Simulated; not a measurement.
# InP3: one candidate structure, part 2 of 4

Aim: relax InP3 from this start, AlF3 type (R-3c, No. 167), and see where it ends.

DFT PBE, scalar-relativistic, plane waves, PAW. The steps go on from the part before.

## Step 3: Rough relaxation on the coarse mesh

The input, input.yaml:

```yaml
crystal:
  lattice:
    - [3.0519492634, 1.7620437287, 5.1360760673]
    - [-3.0519492634, 1.7620437287, 5.1360760673]
    - [0.0, -3.5240874575, 5.1360760673]
  atoms:
    - { symbol: In, position: [0.5, 0.5, 0.5] }
    - { symbol: In, position: [0.0, 0.0, 0.0] }
    - { symbol: P, position: [0.1775, 0.3225, 0.75] }
    - { symbol: P, position: [0.75, 0.1775, 0.3225] }
    - { symbol: P, position: [0.3225, 0.75, 0.1775] }
    - { symbol: P, position: [0.8225, 0.6775, 0.25] }
    - { symbol: P, position: [0.25, 0.8225, 0.6775] }
    - { symbol: P, position: [0.6775, 0.25, 0.8225] }
basis:
  ecutwfc: 420
kpoints:
  mp_grid: { grid: [3, 3, 3] }
hamiltonian:
  xc: pbe
scf:
  occupations: { method: gaussian, width: 0.1 }
  lower_state_search: "off"
output:
  forces: true
  stress: true
  eigenvalues: true
relax:
  adjacent_minimum: "off"
  f_tol: 0.04
  max_steps: 70
  cell: { stress_tol: 0.4 }
```

On the command line:

```sh
$ dft run input.yaml --threads 1 --pin off --max-ram 2560MiB --backend cpu --events-out ev --progress --plain --runs-dir out
```

The log of the run:

```text
Warning: RAYON_NUM_THREADS=1 ignored (pool sized by the plan → 1); use --threads N
Engine: dft, x86_64-unknown-linux-gnu
Pseudopotentials: kind: paw
Pseudopotential: In, paw, valence charge 13, recommended cutoff 420 eV (normal), In.paw
Pseudopotential: P, paw, valence charge 5, recommended cutoff 420 eV (normal), P.paw
Functional definition: PBE
  parameter kappa = 0.804
  parameter beta = 0.06672455060314922
  exchange = pbe_x(kappa = kappa, mu = beta*pi^2/3)
  correlation = pbe_c(beta = beta)
Crystal: 8 atoms, lattice volume = 165.721 Å³
Basis set: ecut = 420 eV, 3227 PW (Γ), exchange–correlation on 90×90×90 points (8 copies of the dense FFT grid, shifted against one another)
Bands: 36, of which v1, the nominal top of the filled ones, is band 28 counted from 1 (27 counted from 0)
Symmetry: 12 space group operations
Space group: R-3c (ITA 167), of the structure as read, at distance tolerance 5.5e-5 Å
k-points: 6 of 27
Non-local potential: In, projectors of the file, l = 0: 2, l = 1: 2, l = 2: 2, l = 3: 2
Non-local potential: P, projectors of the file, l = 0: 2, l = 1: 2, l = 2: 2
PAW form: soft (Blöchl's): semilocal exchange-correlation on the pseudo side does not see the compensation charge
PAW one-centre angular grid: In, 590 points (default); XC on 64 Gauss nodes
PAW one-centre angular grid: P, 110 points (default); XC on 64 Gauss nodes
Initial density: superposition of atomic densities (neutral atoms: chi_scale 0, normalization atom), corrected by the library's trained network
Initial wavefunctions: pseudopotential atomic-orbital guess
Functional: x = pbe(κ = 0.804, μ = 0.2195149727645171), c = pbe(β = 0.06672455060314922)
SCF iter   1: F=—  HF=-15709.548781 eV  |F-HF|=—  |Δ(HF+E_count)|=         —  Δρ=4.34e-3  dr2=3.44e-2  ethr=1.77e-3  ⟨swp⟩=13.3  Hψ=1393  notcnv=0
preconditioner: auto → LDOS  [insulator: Δε(μ)=0.205 eV  Ē_g=11.062 eV  σ=0.100 eV  W_gap=0.72  n_scr=26 (ndim 8)  ℏωp=21.6 eV  f_vac=0.029  D(μ)=4.77/eV (n_scr^D=26)  ε∞_Penn≈4.8  β→1.0]
SCF iter   2: F=—  HF=-15709.543119 eV  |F-HF|=—  |Δ(HF+E_count)|=   5.66e-3  Δρ=1.99e-3  dr2=6.54e-3  ethr=6.14e-5  ⟨swp⟩=2.3  Hψ=413  notcnv=0  defer=5
SCF iter   3: F=—  HF=-15709.541247 eV  |F-HF|=—  |Δ(HF+E_count)|=   1.87e-3  Δρ=5.19e-4  dr2=5.33e-4  ethr=1.17e-5  ⟨swp⟩=2.7  Hψ=437  notcnv=0  defer=5
SCF iter   4: F=—  HF=-15709.541137 eV  |F-HF|=—  |Δ(HF+E_count)|=   1.10e-4  Δρ=1.06e-4  dr2=2.08e-5  ethr=9.52e-7  ⟨swp⟩=3.2  Hψ=356  notcnv=0  defer=5
SCF iter   5: F=—  HF=-15709.541189 eV  |F-HF|=—  |Δ(HF+E_count)|=   5.22e-5  Δρ=2.10e-5  dr2=8.81e-7  ethr=3.71e-8  ⟨swp⟩=2.0  Hψ=312  notcnv=0  defer=5
SCF iter   6: F=-15709.541189 eV  HF=-15709.541189 eV  |F-HF|=1.97e-8  |Δ(HF+E_count)|=   8.79e-8  Δρ=6.41e-6  dr2=4.71e-8  ethr=1.79e-10  ⟨swp⟩=13.5  Hψ=1251  notcnv=0
SCF 1 converged in 6 iterations: F = -15709.541189 eV  dr2 = 4.71e-8
relax step   1: F+E_penalty+E_count = -15709.54118945 eV  Δ(F+E_penalty+E_count) = +0.000e0 eV  max|allowed force component| = 2.326e0 eV/Å  Δτ_max = 0.0000 Å  P = +41.778 GPa  Ω = 165.721 Å³  (6 SCF iters, dr2 threshold 1.00e-7 eV, accepted)
[... from here on, the SCF cycles and remarks between the steps are left out ...]
relax step   2: F+E_penalty+E_count = -15714.95199238 eV  Δ(F+E_penalty+E_count) = -5.411e0 eV  max|allowed force component| = 1.497e0 eV/Å  Δτ_max = 0.0789 Å  P = +18.283 GPa  Ω = 190.712 Å³  energy of the carried Pulay correction = -7.963e-3 eV  (6 SCF iters, dr2 threshold 8.00e-7 eV, accepted)
relax step   3: F+E_penalty+E_count = -15717.76988509 eV  Δ(F+E_penalty+E_count) = -2.818e0 eV  max|allowed force component| = 1.285e0 eV/Å  Δτ_max = 0.1945 Å  P = +5.564 GPa  Ω = 206.150 Å³  energy of the carried Pulay correction = -1.235e-2 eV  (6 SCF iters, dr2 threshold 8.00e-7 eV, accepted)
relax step   4: F+E_penalty+E_count = -15719.57316457 eV  Δ(F+E_penalty+E_count) = -1.803e0 eV  max|allowed force component| = 1.088e0 eV/Å  Δτ_max = 0.1952 Å  P = -1.529 GPa  Ω = 210.715 Å³  energy of the carried Pulay correction = -1.358e-2 eV  (7 SCF iters, dr2 threshold 8.00e-7 eV, accepted)
relax step   5: F+E_penalty+E_count = -15721.04249193 eV  Δ(F+E_penalty+E_count) = -1.469e0 eV  max|allowed force component| = 9.147e-1 eV/Å  Δτ_max = 0.2000 Å  P = -5.137 GPa  Ω = 203.612 Å³  energy of the carried Pulay correction = -1.166e-2 eV  (6 SCF iters, dr2 threshold 8.00e-7 eV, accepted)
relax step   6: F+E_penalty+E_count = -15722.61478449 eV  Δ(F+E_penalty+E_count) = -1.572e0 eV  max|allowed force component| = 7.534e-1 eV/Å  Δτ_max = 0.1951 Å  P = -7.040 GPa  Ω = 191.153 Å³  energy of the carried Pulay correction = -8.094e-3 eV  (6 SCF iters, dr2 threshold 8.00e-7 eV, accepted)
relax step   7: F+E_penalty+E_count = -15724.37291921 eV  Δ(F+E_penalty+E_count) = -1.758e0 eV  max|allowed force component| = 1.115e0 eV/Å  Δτ_max = 0.1953 Å  P = -6.155 GPa  Ω = 173.983 Å³  energy of the carried Pulay correction = -2.762e-3 eV  (6 SCF iters, dr2 threshold 8.00e-7 eV, accepted)
relax step   8: F+E_penalty+E_count = -15726.45054302 eV  Δ(F+E_penalty+E_count) = -2.078e0 eV  max|allowed force component| = 1.217e0 eV/Å  Δτ_max = 0.1934 Å  P = -0.453 GPa  Ω = 159.688 Å³  energy of the carried Pulay correction = +2.105e-3 eV  (7 SCF iters, dr2 threshold 8.00e-7 eV, accepted)
relax step   9: F+E_penalty+E_count = -15724.29718947 eV  Δ(F+E_penalty+E_count) = +2.153e0 eV  max|allowed force component| = 6.589e0 eV/Å  Δτ_max = 0.1949 Å  P = +21.037 GPa  Ω = 151.722 Å³  energy of the carried Pulay correction = +5.008e-3 eV  (7 SCF iters, dr2 threshold 8.00e-7 eV, rejected (line search))
relax step  10: F+E_penalty+E_count = -15726.66898866 eV  Δ(F+E_penalty+E_count) = -2.184e-1 eV  max|allowed force component| = 8.474e-1 eV/Å  Δτ_max = 0.0344 Å  P = +0.320 GPa  Ω = 160.770 Å³  energy of the carried Pulay correction = +1.722e-3 eV  (9 SCF iters, accepted)
relax step  11: F+E_penalty+E_count = -15726.85578118 eV  Δ(F+E_penalty+E_count) = -1.868e-1 eV  max|allowed force component| = 1.181e-2 eV/Å  Δτ_max = 0.0762 Å  P = +0.795 GPa  Ω = 165.717 Å³  energy of the carried Pulay correction = +1.395e-6 eV  (6 SCF iters, dr2 threshold 8.00e-7 eV, accepted)
relax step  12: F+E_penalty+E_count = -15726.86239153 eV  Δ(F+E_penalty+E_count) = -6.610e-3 eV  max|allowed force component| = 1.738e-2 eV/Å  Δτ_max = 0.0032 Å  P = +0.777 GPa  Ω = 166.434 Å³  energy of the carried Pulay correction = -2.439e-4 eV  (4 SCF iters, dr2 threshold 8.00e-7 eV, accepted)
relax step  13: F+E_penalty+E_count = -15726.88637788 eV  Δ(F+E_penalty+E_count) = -2.399e-2 eV  max|allowed force component| = 5.360e-2 eV/Å  Δτ_max = 0.0042 Å  P = +0.473 GPa  Ω = 171.944 Å³  energy of the carried Pulay correction = -2.093e-3 eV  (5 SCF iters, dr2 threshold 8.00e-7 eV, accepted)
relax step  14: F+E_penalty+E_count = -15726.89005204 eV  Δ(F+E_penalty+E_count) = -3.674e-3 eV  max|allowed force component| = 5.548e-2 eV/Å  Δτ_max = 0.0046 Å  P = -0.213 GPa  Ω = 175.543 Å³  energy of the carried Pulay correction = -3.268e-3 eV  (4 SCF iters, dr2 threshold 6.44e-7 eV, accepted)
relax step  15: F+E_penalty+E_count = -15726.89172824 eV  Δ(F+E_penalty+E_count) = -1.676e-3 eV  max|allowed force component| = 6.591e-4 eV/Å  Δτ_max = 0.0028 Å  P = -0.033 GPa  Ω = 176.163 Å³  energy of the carried Pulay correction = -3.468e-3 eV  (5 SCF iters, dr2 threshold 1.92e-7 eV, accepted)
relax step  16: F+E_penalty+E_count = -15726.89661874 eV  Δ(F+E_penalty+E_count) = -4.890e-3 eV  max|allowed force component| = 6.327e-2 eV/Å  Δτ_max = 0.0112 Å  P = +0.131 GPa  Ω = 178.093 Å³  energy of the carried Pulay correction = -4.087e-3 eV  (6 SCF iters, accepted)
relax step  17: F+E_penalty+E_count = -15726.92819378 eV  Δ(F+E_penalty+E_count) = -3.158e-2 eV  max|allowed force component| = 8.938e-2 eV/Å  Δτ_max = 0.0183 Å  P = +0.107 GPa  Ω = 180.450 Å³  energy of the carried Pulay correction = -4.832e-3 eV  (6 SCF iters, dr2 threshold 2.50e-7 eV, accepted)
relax step  18: F+E_penalty+E_count = -15726.99739959 eV  Δ(F+E_penalty+E_count) = -6.921e-2 eV  max|allowed force component| = 5.115e-2 eV/Å  Δτ_max = 0.0234 Å  P = -0.047 GPa  Ω = 181.738 Å³  energy of the carried Pulay correction = -5.235e-3 eV  (5 SCF iters, dr2 threshold 8.00e-7 eV, accepted)
relax step  19: F+E_penalty+E_count = -15727.07888136 eV  Δ(F+E_penalty+E_count) = -8.148e-2 eV  max|allowed force component| = 1.046e-1 eV/Å  Δτ_max = 0.0238 Å  P = -0.199 GPa  Ω = 182.072 Å³  energy of the carried Pulay correction = -5.339e-3 eV  (5 SCF iters, dr2 threshold 8.00e-7 eV, accepted)
relax step  20: F+E_penalty+E_count = -15727.17706001 eV  Δ(F+E_penalty+E_count) = -9.818e-2 eV  max|allowed force component| = 3.893e-2 eV/Å  Δτ_max = 0.0446 Å  P = +0.133 GPa  Ω = 177.556 Å³  energy of the carried Pulay correction = -3.915e-3 eV  (6 SCF iters, dr2 threshold 8.00e-7 eV, accepted)
relax step  21: F+E_penalty+E_count = -15727.25121249 eV  Δ(F+E_penalty+E_count) = -7.415e-2 eV  max|allowed force component| = 2.983e-2 eV/Å  Δτ_max = 0.0308 Å  P = -0.059 GPa  Ω = 175.591 Å³  energy of the carried Pulay correction = -3.284e-3 eV  (5 SCF iters, dr2 threshold 8.00e-7 eV, accepted)
relax step  22: F+E_penalty+E_count = -15727.25897670 eV  Δ(F+E_penalty+E_count) = -7.764e-3 eV  max|allowed force component| = 1.595e-1 eV/Å  Δτ_max = 0.0291 Å  P = -0.460 GPa  Ω = 172.876 Å³  energy of the carried Pulay correction = -2.400e-3 eV  (6 SCF iters, dr2 threshold 8.00e-7 eV, accepted)
relax step  23: F+E_penalty+E_count = -15726.53483556 eV  Δ(F+E_penalty+E_count) = +7.241e-1 eV  max|allowed force component| = 5.542e-1 eV/Å  Δτ_max = 0.0868 Å  P = +11.423 GPa  Ω = 149.561 Å³  energy of the carried Pulay correction = +5.821e-3 eV  (6 SCF iters, dr2 threshold 8.00e-7 eV, rejected (line search))
relax step  24: F+E_penalty+E_count = -15727.27692847 eV  Δ(F+E_penalty+E_count) = -1.795e-2 eV  max|allowed force component| = 3.678e-2 eV/Å  Δτ_max = 0.0061 Å  P = -0.045 GPa  Ω = 172.993 Å³  energy of the carried Pulay correction = -2.438e-3 eV  (8 SCF iters, accepted)
relax step  25: F+E_penalty+E_count = -15727.73169788 eV  Δ(F+E_penalty+E_count) = -4.548e-1 eV  max|allowed force component| = 2.404e-2 eV/Å  Δτ_max = 0.0000 Å  P = +2.582 GPa  Ω = 172.993 Å³  stress off target by 7.42e0 GPa  SCF on the basis re-selected at this cell (its energy is not comparable with the rows above)  (6 SCF iters)
relax step  26: F+E_penalty+E_count = -15727.87097221 eV  Δ(F+E_penalty+E_count) = -1.393e-1 eV  max|allowed force component| = 4.327e-3 eV/Å  Δτ_max = 0.0140 Å  P = +2.553 GPa  Ω = 172.746 Å³  energy of the carried Pulay correction = +7.124e-5 eV  (5 SCF iters, dr2 threshold 8.00e-7 eV, accepted)
relax step  27: F+E_penalty+E_count = -15728.05612193 eV  Δ(F+E_penalty+E_count) = -1.851e-1 eV  max|allowed force component| = 6.204e-2 eV/Å  Δτ_max = 0.0117 Å  P = +1.878 GPa  Ω = 174.648 Å³  energy of the carried Pulay correction = -2.896e-4 eV  (5 SCF iters, dr2 threshold 8.00e-7 eV, accepted)
relax step  28: F+E_penalty+E_count = -15728.25603574 eV  Δ(F+E_penalty+E_count) = -1.999e-1 eV  max|allowed force component| = 6.961e-2 eV/Å  Δτ_max = 0.0207 Å  P = +1.152 GPa  Ω = 176.335 Å³  energy of the carried Pulay correction = -6.289e-4 eV  (5 SCF iters, dr2 threshold 8.00e-7 eV, accepted)
relax step  29: F+E_penalty+E_count = -15728.39549811 eV  Δ(F+E_penalty+E_count) = -1.395e-1 eV  max|allowed force component| = 3.074e-2 eV/Å  Δτ_max = 0.0316 Å  P = +0.983 GPa  Ω = 175.647 Å³  energy of the carried Pulay correction = -4.230e-4 eV  (6 SCF iters, dr2 threshold 8.00e-7 eV, accepted)
relax step  30: F+E_penalty+E_count = -15728.45201165 eV  Δ(F+E_penalty+E_count) = -5.651e-2 eV  max|allowed force component| = 8.622e-2 eV/Å  Δτ_max = 0.0284 Å  P = +0.541 GPa  Ω = 176.301 Å³  energy of the carried Pulay correction = -5.295e-4 eV  (6 SCF iters, dr2 threshold 8.00e-7 eV, accepted)
relax step  31: F+E_penalty+E_count = -15728.45408960 eV  Δ(F+E_penalty+E_count) = -2.078e-3 eV  max|allowed force component| = 2.231e-2 eV/Å  Δτ_max = 0.0097 Å  P = -0.628 GPa  Ω = 181.390 Å³  energy of the carried Pulay correction = -1.880e-3 eV  (6 SCF iters, dr2 threshold 8.00e-7 eV, accepted)
relax step  32: F+E_penalty+E_count = -15728.45986847 eV  Δ(F+E_penalty+E_count) = -5.779e-3 eV  max|allowed force component| = 1.498e-3 eV/Å  Δτ_max = 0.0037 Å  P = -0.018 GPa  Ω = 178.991 Å³  energy of the carried Pulay correction = -1.197e-3 eV  (6 SCF iters, dr2 threshold 8.00e-7 eV, accepted)
relax step  33: F+E_penalty+E_count = -15728.48526054 eV  Δ(F+E_penalty+E_count) = -2.539e-2 eV  max|allowed force component| = 5.317e-4 eV/Å  Δτ_max = 0.0000 Å  P = +0.175 GPa  Ω = 178.991 Å³  stress off target by 5.08e-1 GPa  SCF on the basis re-selected at this cell (its energy is not comparable with the rows above)  (6 SCF iters)
relax step  34: F+E_penalty+E_count = -15728.48690043 eV  Δ(F+E_penalty+E_count) = -1.640e-3 eV  max|allowed force component| = 6.182e-3 eV/Å  Δτ_max = 0.0044 Å  P = +0.056 GPa  Ω = 179.397 Å³  energy of the carried Pulay correction = -7.243e-5 eV  (6 SCF iters, dr2 threshold 6.44e-7 eV, accepted)
relax step  35: F+E_penalty+E_count = -15728.48702659 eV  Δ(F+E_penalty+E_count) = -1.262e-4 eV  max|allowed force component| = 6.178e-3 eV/Å  Δτ_max = 0.0000 Å  P = +0.055 GPa  Ω = 179.397 Å³  stress off target by 8.73e-2 GPa  SCF on the basis re-selected at this cell (its energy is not comparable with the rows above)  (7 SCF iters)
basis re-selected at this cell: Δ(F+E_penalty+E_count) = -1.262e-4 eV, ΔP = -0.001 GPa vs the last step (what re-selecting the basis moved, of the pressure what is left beyond the Pulay correction that the steps carried, after the strain that the cell walked since its last selection, with what the two solves' SCF thresholds leave and, on support functions, any second-order correction that the steps lacked; it is no measure of the basis error at this ecutwfc). This SCF's stress stands 8.73e-2 GPa from its target on what of the cell is left free (relax.cell.stress_tol is 4.00e-1 GPa) and its largest allowed force component is 6.18e-3 eV/Å (relax.f_tol is 4.00e-2 eV/Å): within both
SCF converged after 7 iterations
Free energy (F): -15728.487027 eV
Harris-Foulkes:  -15728.487027 eV  (|F-HF|=1.82e-12)
Internal energy: -15728.479279 eV  (E = F + TS)
E sigma→0 (E₀):  -15728.483153 eV
Entropy (-TS):   -0.007748 eV (-0.968 meV/atom)
Fermi energy:    6.912408 eV
--- Per-component energies (eV) ---
  E_band       = -96.191981
  E_kinetic    = 900.350693
  E_local      = -3148.985964  (includes V_loc(G=0)·N_el)
  E_nonlocal   = 937.594158
  E_hartree    = 1211.782957
  E_xc         = -796.278570
  E_vxc        = -558.813880  (∫ρ·V_xc dr)
  E_paw        = -11724.642993  (= ΣΔE_a)
  E_vpaw       = -649.902969  (= ΣTr[D̂ρ^β])
  E_aug_tail   = 0.000072  (compensation charges beyond the density's cutoff)
  E_ewald      = -3108.299631
  E_smearing   = -0.007748  (= −TS)
  E_closure    = 0.000000  (closes the sum)
  Σ components = -15728.487027   (vs F -15728.487027, Δ=0.00e0)
--- Forces (eV/Å), atoms counted from 1 ---
  atom   1  In    -0.00000000     0.00000000    -0.00000000
  atom   2  In     0.00000000     0.00000000    -0.00000000
  atom   3  P     -0.00617828     0.00000000    -0.00000000
  atom   4  P      0.00308914    -0.00535055    -0.00000000
  atom   5  P      0.00308914     0.00535055     0.00000000
  atom   6  P      0.00617828    -0.00000000     0.00000000
  atom   7  P     -0.00308914     0.00535055     0.00000000
  atom   8  P     -0.00308914    -0.00535055    -0.00000000
  max |Σ_I F_I| component: 3.70e-17 eV/Å
--- Stress (GPa, compression-positive) ---
        0.087323       0.000000       0.000000
        0.000000       0.087323       0.000000
        0.000000       0.000000      -0.008883
  P = ⅓ Tr σ = 0.0553 GPa (0.553 kbar)
--- Band table (eV; the first three rows and the last of 6) ---
  k-point 0: bands = ["-7.5521", "-7.4857", "-7.4857", "-7.4502", "-7.4502", "-7.3939", "-7.3671", "-7.3671", "-7.3597", "-7.3597", "-7.1100", "-6.9983", "-0.8584", "-0.8584", "-0.6632", "-0.6632", "-0.0416", "0.2439", "1.1496", "2.9925", "2.9925", "3.0712", "3.6641", "3.6641", "5.3450", "6.1612", "6.4708", "6.8179", "6.8179", "7.3526", "7.3526", "9.4912", "10.0702", "10.0702", "10.9870", "11.6261"]
[... 3 lines left out ...]
--- Relaxed structure (32 steps of the walk, 30 accepted, 3 SCFs on fresh bases) ---
  F+E_penalty+E_count = -15728.48702659 eV   max|allowed force component| = 6.178e-3 eV/Å   (the final SCF, on the basis selected at the relaxed cell)
  cell:  # Å, volume = 179.3972 Å³
    - [2.5202251677009775, 1.455052678964171, 8.153544654335258]
    - [-2.5202251677009775, 1.455052678964171, 8.153544654335258]
    - [8.373504756969696e-34, -2.9101053580077165, 8.153544654321093]
  atoms:
    - { symbol: In, position: [0.4999999999999999, 0.4999999999999999, 0.49999999999999994] }
    - { symbol: In, position: [7.645218123340721e-19, -6.209496053772898e-19, -1.4357220697511952e-19] }
    - { symbol: P, position: [0.0025034227306277024, 0.49749657726937213, 0.75] }
    - { symbol: P, position: [0.7500000000000002, 0.002503422730627425, 0.497496577269372] }
    - { symbol: P, position: [0.49749657726937224, 0.75, 0.0025034227306280354] }
    - { symbol: P, position: [0.997496577269372, 0.5025034227306275, 0.24999999999999994] }
    - { symbol: P, position: [0.24999999999999944, 0.997496577269372, 0.5025034227306276] }
    - { symbol: P, position: [0.5025034227306279, 0.2500000000000001, 0.997496577269372] }
```

It took 47 s on 1 thread of AMD EPYC 9R45 (Zen 5), shared host; peak memory 0.56 GiB.

Step by step:

```
step  E - E(step 1) (eV/cell)  largest force component (eV/Å)  pressure (GPa)  volume (Å³)
   1                   0.0000                          2.3259           41.78       165.72
   2                  -5.4108                          1.4974           18.28       190.71
   3                  -8.2287                          1.2853            5.56       206.15
   4                 -10.0320                          1.0883           -1.53       210.72
   5                 -11.5013                          0.9147           -5.14       203.61
   6                 -13.0736                          0.7534           -7.04       191.15
   7                 -14.8317                          1.1152           -6.16       173.98
   8                 -16.9094                          1.2174           -0.45       159.69
   9                 -14.7560                          6.5890           21.04       151.72
  10                 -17.1278                          0.8474            0.32       160.77
  11                 -17.3146                          0.0118            0.80       165.72
  12                 -17.3212                          0.0174            0.78       166.43
  13                 -17.3452                          0.0536            0.47       171.94
  14                 -17.3489                          0.0555           -0.21       175.54
  15                 -17.3505                          0.0007           -0.03       176.16
  16                 -17.3554                          0.0633            0.13       178.09
  17                 -17.3870                          0.0894            0.11       180.45
  18                 -17.4562                          0.0512           -0.05       181.74
  19                 -17.5377                          0.1046           -0.20       182.07
  20                 -17.6359                          0.0389            0.13       177.56
  21                 -17.7100                          0.0298           -0.06       175.59
  22                 -17.7178                          0.1595           -0.46       172.88
  23                 -16.9936                          0.5542           11.42       149.56
  24                 -17.7357                          0.0368           -0.04       172.99
  25                 -18.1905                          0.0240            2.58       172.99
  26                 -18.3298                          0.0043            2.55       172.75
  27                 -18.5149                          0.0620            1.88       174.65
  28                 -18.7148                          0.0696            1.15       176.33
  29                 -18.8543                          0.0307            0.98       175.65
  30                 -18.9108                          0.0862            0.54       176.30
  31                 -18.9129                          0.0223           -0.63       181.39
  32                 -18.9187                          0.0015           -0.02       178.99
  33                 -18.9441                          0.0005            0.18       178.99
  34                 -18.9457                          0.0062            0.06       179.40
  35                 -18.9458                          0.0062            0.06       179.40
```

Step 1 is the start. Steps 25, 33, 35 each repeat the geometry before them on a plane-wave basis chosen anew, so the energy can jump there without any move. Steps 9, 23 were tried and not accepted.

Lengths and angles in the start's conventional setting:

|  | before | after | change |
| --- | --- | --- | --- |
| a (Å) | 6.104 | 5.040 | -17.4 % |
| b (Å) | 6.104 | 5.040 | -17.4 % |
| c (Å) | 15.408 | 24.461 | +58.8 % |
| volume (Å³/atom) | 20.72 | 22.42 | +8.3 % |
| shortest distance (Å) | 2.225 | 2.204 | -0.9 % |
| space group (0.01 Å) | R-3c | R-3c | same |

The run keeps the 12 symmetry operations of the start, so it could not have lowered the symmetry.

(Continued in part 3 of 4.)
